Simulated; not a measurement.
# B3Rh (element-swapped structure): how the settings move a single-point run, part 2 of 2

Question: which choices in the input matter for B3Rh (element-swapped structure)?

Reference level DFT r2SCAN, plane waves, PAW, scalar-relativistic, no spin polarisation. The steps go on from the part before.

## Step 5: Changed: mp_grid.shift [0.5, 0.5, 0.5], scf.algorithm density_mixing

Input file input.yaml:

```yaml
crystal:
  lattice:
    - [2.520514, 0.0, 0.0]
    - [1.260257, -3.597045, 0.0]
    - [0.0, 0.0, -6.638048]
  atoms:
    - { symbol: Rh, position: [0.2357, 0.5286, 0.636] }
    - { symbol: Rh, position: [0.7643, 0.4714, 0.136] }
    - { symbol: B, position: [0.636, 0.728, 0.419] }
    - { symbol: B, position: [0.364, 0.272, 0.919] }
    - { symbol: B, position: [0.9507, 0.0986, 0.642] }
    - { symbol: B, position: [0.0493, 0.9014, 0.142] }
    - { symbol: B, position: [0.6329, 0.7342, 0.841] }
    - { symbol: B, position: [0.3671, 0.2658, 0.341] }
  symmetry: { tolerance: 0.0003 }
kpoints:
  mp_grid: { grid: [7, 7, 3], shift: [0.5, 0.5, 0.5] }
magnetization:
  spin_polarized: false
scf:
  occupations: { method: fermi_dirac }
  algorithm: density_mixing
hamiltonian:
  pseudopotentials: { kind: paw }
  xc: r2scan
basis:
  ecutwfc: 500
output:
  forces: true
  stress: true
  eigenvalues: true
```

The run is started by

```
> dft run input.yaml --threads 1 --pin off --max-ram 2560MiB --backend cpu --events-out ev --progress --plain --runs-dir out
```

What it wrote, shortened:

```text
Warning: crystal.symmetry: narrowed to the stabiliser of the k-point mesh — unitary ops 4 → 2; excluded 2 operations that carry a point of the 7×7×3 mesh (shift [0.5, 0.5, 0.5]) off the mesh (the run samples exactly the mesh kpoints.mp_grid names, as under crystal.symmetry.detect: false, [...]
Warning: RAYON_NUM_THREADS=1 ignored (pool sized by the plan → 1); use --threads N
[...]
Pseudopotentials: kind: paw
Pseudopotential: Rh, paw, valence charge 17, recommended cutoff 500 eV (meta_gga), Rh.paw
Pseudopotential: B, paw, valence charge 3, recommended cutoff 500 eV (meta_gga), B.paw
Functional definition: r2SCAN
[...]
Crystal: 8 atoms, lattice volume = 60.183 Å³
Basis set: ecut = 500 eV, 1513 PW (Γ), exchange–correlation on 80×120×200 points (64 copies of the dense FFT grid, shifted against one another)
Bands: 34, of which v1, the nominal top of the filled ones, is band 26 counted from 1 (25 counted from 0)
Symmetry: 2 space group operations
k-points: 50 of 147 (time reversal used)
[...]
SCF iter   8: F=-13761.777645 eV  HF=-13761.777645 eV  |F-HF|=8.40e-9  |Δ(HF+E_count)|=   9.21e-8  Δρ=6.85e-6  dr2=1.31e-8  dr2_τ=3.81e-9  ethr=1.92e-10  ⟨swp⟩=8.7  Hψ=6417  notcnv=0
[...]
SCF converged after 8 iterations
Free energy (F): -13761.777645 eV
[...]
E sigma→0 (E₀):  -13761.741372 eV
Entropy (-TS):   -0.072546 eV (-9.068 meV/atom)
Fermi energy:    19.090004 eV
[...]
--- Forces (eV/Å), atoms counted from 1 ---
  atom   1  Rh    -0.00181212    -0.51798201     1.65466756
  atom   2  Rh     0.00181212     0.51798201     1.65466756
  atom   3  B      0.00444129    -3.10801544     2.20069073
  atom   4  B     -0.00444129     3.10801544     2.20069073
  atom   5  B     -0.01790585     2.87600797    -0.55262876
  atom   6  B      0.01790585    -2.87600797    -0.55262876
  atom   7  B      0.00573475    -3.28462687    -3.30272567
  atom   8  B     -0.00573475     3.28462687    -3.30272567
[...]
--- Stress (GPa, compression-positive) ---
       86.372390      -0.029912       0.000000
       -0.029912      49.342303       0.000000
        0.000000       0.000000      73.478171
  P = ⅓ Tr σ = 69.7310 GPa (697.310 kbar)
--- Band table (eV; the first three rows and the last of 50) ---
[...]
```

Wall time 19 s (1 thread of Intel Xeon Platinum 8375C at 2.90GHz (Ice Lake), shared host); peak memory 0.5 GiB.

Changing the k-point mesh and solver moves the energy by +2.0 meV/atom, and the largest force goes from 4.63 to 4.66 eV/Å. The energy is not variational in the mesh, so the sign tells nothing. Of the settings changed, the mesh is the one that moves energies this far.

## Step 6: Changed: occupations.method gaussian, occupations.width 0.005

Input file input.yaml:

```yaml
crystal:
  lattice:
    - [2.520514, 0.0, 0.0]
    - [1.260257, -3.597045, 0.0]
    - [0.0, 0.0, -6.638048]
  atoms:
    - { symbol: Rh, position: [0.2357, 0.5286, 0.636] }
    - { symbol: Rh, position: [0.7643, 0.4714, 0.136] }
    - { symbol: B, position: [0.636, 0.728, 0.419] }
    - { symbol: B, position: [0.364, 0.272, 0.919] }
    - { symbol: B, position: [0.9507, 0.0986, 0.642] }
    - { symbol: B, position: [0.0493, 0.9014, 0.142] }
    - { symbol: B, position: [0.6329, 0.7342, 0.841] }
    - { symbol: B, position: [0.3671, 0.2658, 0.341] }
  symmetry: { tolerance: 0.0003 }
kpoints:
  mp_grid: { grid: [7, 7, 3], shift: [0, 0, 0] }
magnetization:
  spin_polarized: false
scf:
  occupations: { method: gaussian, width: 0.005 }
hamiltonian:
  pseudopotentials: { kind: paw }
  xc: r2scan
basis:
  ecutwfc: 500
output:
  forces: true
  stress: true
  eigenvalues: true
```

The run is started by

```
> dft run input.yaml --threads 1 --pin off --max-ram 2560MiB --backend cpu --events-out ev --progress --plain --runs-dir out
```

What it wrote, shortened:

```text
Warning: RAYON_NUM_THREADS=1 ignored (pool sized by the plan → 1); use --threads N
[...]
Pseudopotentials: kind: paw
Pseudopotential: Rh, paw, valence charge 17, recommended cutoff 500 eV (meta_gga), Rh.paw
Pseudopotential: B, paw, valence charge 3, recommended cutoff 500 eV (meta_gga), B.paw
Functional definition: r2SCAN
[...]
Crystal: 8 atoms, lattice volume = 60.183 Å³
Basis set: ecut = 500 eV, 1513 PW (Γ), exchange–correlation on 80×120×200 points (64 copies of the dense FFT grid, shifted against one another)
Bands: 34, of which v1, the nominal top of the filled ones, is band 26 counted from 1 (25 counted from 0)
Symmetry: 4 space group operations
Space group: Cmc21 (ITA 36), of the structure as read, at distance tolerance 1.2e-3 Å
k-points: 32 of 147 (time reversal used)
[...]
SCF converged after 7 iterations
Free energy (F): -13761.764241 eV
[...]
E sigma→0 (E₀):  -13761.764192 eV
Entropy (-TS):   -0.000099 eV (-0.012 meV/atom)
Fermi energy:    19.082704 eV
[...]
--- Forces (eV/Å), atoms counted from 1 ---
  atom   1  Rh    -0.00000000    -0.53291024     1.64720242
  atom   2  Rh     0.00000000     0.53291024     1.64720242
  atom   3  B      0.00000000    -3.04082826     2.17552543
  atom   4  B      0.00000000     3.04082826     2.17552543
  atom   5  B      0.00000000     2.84217955    -0.52962306
  atom   6  B      0.00000000    -2.84217955    -0.52962306
  atom   7  B      0.00000000    -3.20643780    -3.29312677
  atom   8  B      0.00000000     3.20643780    -3.29312677
[...]
--- Stress (GPa, compression-positive) ---
       86.389570       0.000000       0.000000
        0.000000      49.287670       0.000000
        0.000000       0.000000      73.328701
  P = ⅓ Tr σ = 69.6686 GPa (696.686 kbar)
--- Band table (eV; the first three rows and the last of 32) ---
[...]
```

Run time: 12 s. Hardware: 1 thread of Intel Xeon Platinum 8375C at 2.90GHz (Ice Lake), shared host; peak memory 0.51 GiB.

Changing the smearing moves the energy by +0.1 meV/atom (σ→0 values), and the largest force goes from 4.63 to 4.60 eV/Å. Cost: 7 SCF cycles against 8.

## Step 7: All runs together

This closing draws on all 2 parts.

```
                                                                 run     ending        energy change  pressure (GPa)  gap (eV)  force (eV/Å)  cycles   time
                                                           reference  converged                    0            69.8      0.00          4.63       8   15 s
                                          1: xc rpbe, ecutwfc 500 eV  converged       not comparable            74.9      0.00          4.73       7  6.7 s
2: mp_grid.grid [6, 6, 2], mixing.algorithm broyden, mixing.beta 0.5  converged        -5.5 meV/atom            69.2      0.00          4.66       9   13 s
      3: mp_grid.shift [0.5, 0.5, 0.5], scf.algorithm density_mixing  converged        +2.0 meV/atom            69.7      0.00          4.66       8   19 s
             4: occupations.method gaussian, occupations.width 0.005  converged  +0.1 meV/atom (σ→0)            69.7      0.00          4.60       7   12 s
```

Times don't compare one to one where runs were asked for different outputs or read a saved state (see the inputs); cycles may leave out searches for a lower state.

Residual by cycle in the longest SCF loop of each run; runs are numbered as in the table. The quantity is the density residual dr2, in eV.

```
cycle  reference    run 1    run 2   run 3   run 4
    1      0.344    0.182    0.304   0.326   0.359
    2     0.0342   0.0358   0.0362  0.0347  0.0382
    3     0.0105  0.00149   0.0127  0.0107  0.0107
    4     3.8e-4   2.7e-5  0.00118  3.8e-4  4.1e-4
    5     3.3e-5   2.0e-6   1.5e-4  3.1e-5  1.4e-5
    6     2.1e-6   1.4e-7   2.3e-5  2.0e-6  9.5e-7
    7     1.9e-7   9.8e-9   5.2e-6  1.8e-7  4.0e-8
    8     1.3e-8        -   3.4e-7  1.3e-8       -
    9          -        -   8.0e-8       -       -
```

What this shows: The structure is not at rest: the sound run finds 70 GPa, so these are no properties of the relaxed crystal. The reference leaves spin out although Rh can carry a moment, so its state need not be the lowest.

The reference has limits of its own: its mesh is coarse for a cell with so small a gap or none; the structure is made up and not relaxed.
